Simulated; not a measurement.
# C3H3NSi: harmonic frequencies at the relaxed geometry, by script

At which frequencies does C3H3NSi vibrate? The task is harmonic frequencies at the relaxed geometry, for C3H3NSi. SMILES: C#C[SiH2]C#N.

Computed with the Python package of the program. Level of theory: PBE/cc-pVDZ.

### Step 1. Starting point

Bond lengths: C1–C2 1.216 Å, C2–Si3 1.897 Å, Si3–C4 1.805 Å, C4–N5 1.212 Å, C1–H6 1.061 Å, Si3–H7 1.532 Å, Si3–H8 1.459 Å. Angles: C1–C2–Si3 177.5°, C2–C1–H6 172.5°, C2–Si3–C4 113.7°, C2–Si3–H7 106.1°, C2–Si3–H8 107.9°, C4–Si3–H7 109.7°, C4–Si3–H8 114.8°, H7–Si3–H8 103.9°, Si3–C4–N5 174.8°.

The script holds or builds the structure itself.

### Step 2. Script

Contents of freq.py:

```python
import itertools

import dft as az
from ase import Atoms
from ase.data import atomic_numbers, covalent_radii
from ase.thermochemistry import IdealGasThermo
import numpy as np

geometry_ang = [
    ("C", (0.6804, 0.121, 2.2448)),
    ("C", (0.4361, -0.0614, 1.0678)),
    ("Si", (0.1071, -0.4093, -0.7679)),
    ("C", (-1.1572, 0.6553, -1.4926)),
    ("N", (-2.0759, 1.2861, -1.969)),
    ("H", (0.801, 0.3824, 3.2655)),
    ("H", (1.4412, -0.1912, -1.4887)),
    ("H", (-0.1405, -1.84, -0.9156)),
]
system = az.Crystal.molecule()
for symbol, xyz in geometry_ang:
    system = system.atom(symbol, xyz)

calc = system.calculation().basis(gaussian="cc-pVDZ").functional("PBE")
symbols = [site.symbol for site in system.cartesian_sites]
start = np.array([site.position_ang for site in system.cartesian_sites], dtype=float)
report = calc.relax(force_tolerance=0.003, max_steps=100).run(threads=1, backend="cpu").report
end = np.array(report["positions_ang"])

radius = [covalent_radii[atomic_numbers[s]] for s in symbols]
span = lambda where, i, j: np.linalg.norm(where[i] - where[j])
bonded = [(i, j) for i, j in itertools.combinations(range(len(symbols)), 2) if min(span(start, i, j), span(end, i, j)) < 1.2 * (radius[i] + radius[j])]
print("pair        before    after (A)")
for i, j in bonded:
    print(f"{symbols[i]}{i}-{symbols[j]}{j}".ljust(10), f"{span(start, i, j):8.4f} {span(end, i, j):8.4f}")

minimum = az.Crystal.molecule()
for symbol, place in zip(symbols, end):
    minimum = minimum.atom(symbol, place.tolist())
vibrating = (
    minimum.calculation()
    .basis(gaussian="cc-pVDZ")
    .functional("PBE")
    .phonons(temperatures=(298.15, 498.15, 100))
)
vib = vibrating.run(threads=1, backend="cpu").report["vibrations"]
sums = vib["harmonic_sums"]
modes = [m["omega_inv_cm"] for m in sums["modes_at_gamma"] if m["rigid_motion"] == "no"]
for number, w in enumerate(modes, start=1):
    print(f"mode {number:2d} {w:9.1f} 1/cm {w / 8065.544 * 1000:8.2f} meV")
print("imaginary modes:", sum(w < 0 for w in modes), " zero-point energy:", round(sums["zero_point_energy_ev"], 4), "eV")
gas = IdealGasThermo(vib_energies=[w / 8065.544 for w in modes if w > 0], geometry="linear" if len(modes) == 3 * len(symbols) - 5 else "nonlinear",
                     atoms=Atoms(symbols, positions=end), symmetrynumber=1, spin=0.0)
print(f"H(298 K) - E = {gas.get_enthalpy(298.15, verbose=False):.4f} eV")
print(f"S(298 K, 1 bar) = {96485.33 * gas.get_entropy(298.15, 1e5, verbose=False):.1f} J/(mol K) with symmetry number 1")
```

### Step 3. The input behind the calls

The package turns the script's settings into the engine's input (first run):

```yaml
crystal:
  periodic: [false, false, false]
  atoms:
    - { symbol: C, position_ang: [0.6804, 0.121, 2.2448] }
    - { symbol: C, position_ang: [0.4361, -0.0614, 1.0678] }
    - { symbol: Si, position_ang: [0.1071, -0.4093, -0.7679] }
    - { symbol: C, position_ang: [-1.1572, 0.6553, -1.4926] }
    - { symbol: "N", position_ang: [-2.0759, 1.2861, -1.969] }
    - { symbol: H, position_ang: [0.801, 0.3824, 3.2655] }
    - { symbol: H, position_ang: [1.4412, -0.1912, -1.4887] }
    - { symbol: H, position_ang: [-0.1405, -1.84, -0.9156] }
basis:
  gaussian:
    orbitals: cc-pVDZ
hamiltonian:
  xc: pbe
relax:
  f_tol: 0.003
  max_steps: 100
```

### Step 4. Launch

The run is started by

```console
> python freq.py
```

Output:

```text
pair        before    after (A)
C0-C1        1.2158   1.2285
C0-H5        1.0605   1.0814
C1-Si2       1.8971   1.8337
Si2-C3       1.8047   1.8725
Si2-H6       1.5320   1.5016
Si2-H7       1.4595   1.5016
C3-N4        1.2120   1.1762
mode  1      92.2 1/cm    11.43 meV
mode  2     207.4 1/cm    25.72 meV
mode  3     234.9 1/cm    29.12 meV
mode  4     241.4 1/cm    29.93 meV
mode  5     378.1 1/cm    46.88 meV
mode  6     570.8 1/cm    70.77 meV
mode  7     582.5 1/cm    72.22 meV
mode  8     645.3 1/cm    80.00 meV
mode  9     681.1 1/cm    84.44 meV
mode 10     690.3 1/cm    85.58 meV
mode 11     710.6 1/cm    88.11 meV
mode 12     815.2 1/cm   101.07 meV
mode 13     889.1 1/cm   110.23 meV
mode 14    2095.2 1/cm   259.77 meV
mode 15    2180.9 1/cm   270.40 meV
mode 16    2188.5 1/cm   271.34 meV
mode 17    2225.4 1/cm   275.91 meV
mode 18    3398.4 1/cm   421.35 meV
imaginary modes: 0  zero-point energy: 1.1672 eV
H(298 K) - E = 1.3678 eV
S(298 K, 1 bar) = 329.3 J/(mol K) with symmetry number 1
```

Run time: 45 s. Hardware: 1 thread of Intel Xeon 6975P-C (Granite Rapids), shared host; peak memory 0.26 GiB.

### Step 5. What changed from run to run

The engine's inputs for the other runs:

Run 2, against run 1:

```diff
@@ -4,8 +4,8 @@
-    - { symbol: C, position_ang: [0.6804, 0.121, 2.2448] }
-    - { symbol: C, position_ang: [0.4361, -0.0614, 1.0678] }
-    - { symbol: Si, position_ang: [0.1071, -0.4093, -0.7679] }
-    - { symbol: C, position_ang: [-1.1572, 0.6553, -1.4926] }
-    - { symbol: "N", position_ang: [-2.0759, 1.2861, -1.969] }
-    - { symbol: H, position_ang: [0.801, 0.3824, 3.2655] }
-    - { symbol: H, position_ang: [1.4412, -0.1912, -1.4887] }
-    - { symbol: H, position_ang: [-0.1405, -1.84, -0.9156] }
+    - { symbol: C, position_ang: [0.6183295760657599, 0.17733738432019214, 2.21292410933786] }
+    - { symbol: C, position_ang: [0.44434421205754465, -0.06665387454698042, 1.0215742403928072] }
+    - { symbol: Si, position_ang: [0.20917899837951792, -0.45423765139454336, -0.7552013921523972] }
+    - { symbol: C, position_ang: [-1.162378014707287, 0.6247690572648521, -1.4340400025481783] }
+    - { symbol: "N", position_ang: [-2.021515271791053, 1.2934410957085705, -1.8792641494687143] }
+    - { symbol: H, position_ang: [0.767060605056402, 0.3963103224921293, 3.261420967386606] }
+    - { symbol: H, position_ang: [1.4506990352031353, -0.14506548636005998, -1.5412790677092443] }
+    - { symbol: H, position_ang: [-0.21351914026401891, -1.8830008474841602, -0.9418347052387392] }
@@ -17,3 +17,5 @@
-relax:
-  f_tol: 0.003
-  max_steps: 100
+phonons:
+  temperatures:
+    t_min: 298.15
+    t_max: 498.15
+    t_step: 100.0
```

### Step 6. The runs side by side

The 2 runs, in the order started:

| run | kind of run | energy from run 2 (eV) | SCF cycles in all | CPU time (s) |
| --- | --- | --- | --- | --- |
| 1 | relaxation | 0.0000 | 69 | 8.3 |
| 2 | phonons | 0.0000 | 304 | 36 |

### Step 7. The relaxation of run 1, step by step

The steps of the relaxation:

| step | E - E(step 1) (eV) | largest force component (eV/Å) |
| --- | --- | --- |
| 1 | 0.0000 | 3.7455 |
| 2 | -0.2404 | 0.8488 |
| 3 | -0.2698 | 0.1563 |
| 4 | -0.2725 | 0.1361 |
| 5 | -0.2777 | 0.0103 |
| 6 | -0.2777 | 0.0007 |

Step 1 is the start.

Before: Bond lengths: C1–C2 1.216 Å, C2–Si3 1.897 Å, Si3–C4 1.805 Å, C4–N5 1.212 Å, C1–H6 1.061 Å, Si3–H7 1.532 Å, Si3–H8 1.459 Å. Angles: C1–C2–Si3 177.5°, C2–C1–H6 172.5°, C2–Si3–C4 113.7°, C2–Si3–H7 106.1°, C2–Si3–H8 107.9°, C4–Si3–H7 109.7°, C4–Si3–H8 114.8°, H7–Si3–H8 103.9°, Si3–C4–N5 174.8°.

After: Bond lengths: C1–C2 1.228 Å, C2–Si3 1.834 Å, Si3–C4 1.872 Å, C4–N5 1.176 Å, C1–H6 1.081 Å, Si3–H7 1.502 Å, Si3–H8 1.502 Å. Angles: C1–C2–Si3 178.9°, C2–C1–H6 179.7°, C2–Si3–C4 108.9°, C2–Si3–H7 111.0°, C2–Si3–H8 111.0°, C4–Si3–H7 107.3°, C4–Si3–H8 107.3°, H7–Si3–H8 111.3°, Si3–C4–N5 179.0°.

### Step 8. Harmonic frequencies

Frequencies (cm⁻¹; negative: imaginary): 92, 207, 235, 241, 378, 571, 582, 645, 681, 690, 711, 815, 889, 2095, 2181, 2189, 2225, 3398.

### Step 9. Results

| quantity | value |
| --- | --- |
| runs compared | 2 |
| moves of the relaxation of run 1 | 5 |
| energy gained in run 1 | 0.278 eV |
| last largest force component of run 1 | 0.0007 eV/Å |
| highest frequency | 3398 cm⁻¹ |
| imaginary modes | 0 |
| zero-point energy | 1.167 eV |

In CPU time, run 2 (phonons) cost about 4.3 times as much as run 1 (relaxation). Run 1: After 5 moves the largest shift is 0.112 Å, of atom 3 (Si). All frequencies are real, so the geometry is a minimum. The frequencies are harmonic and unscaled, in a modest basis. The entropy takes a symmetry number of 1; a symmetric molecule's is lower by R ln(sigma).
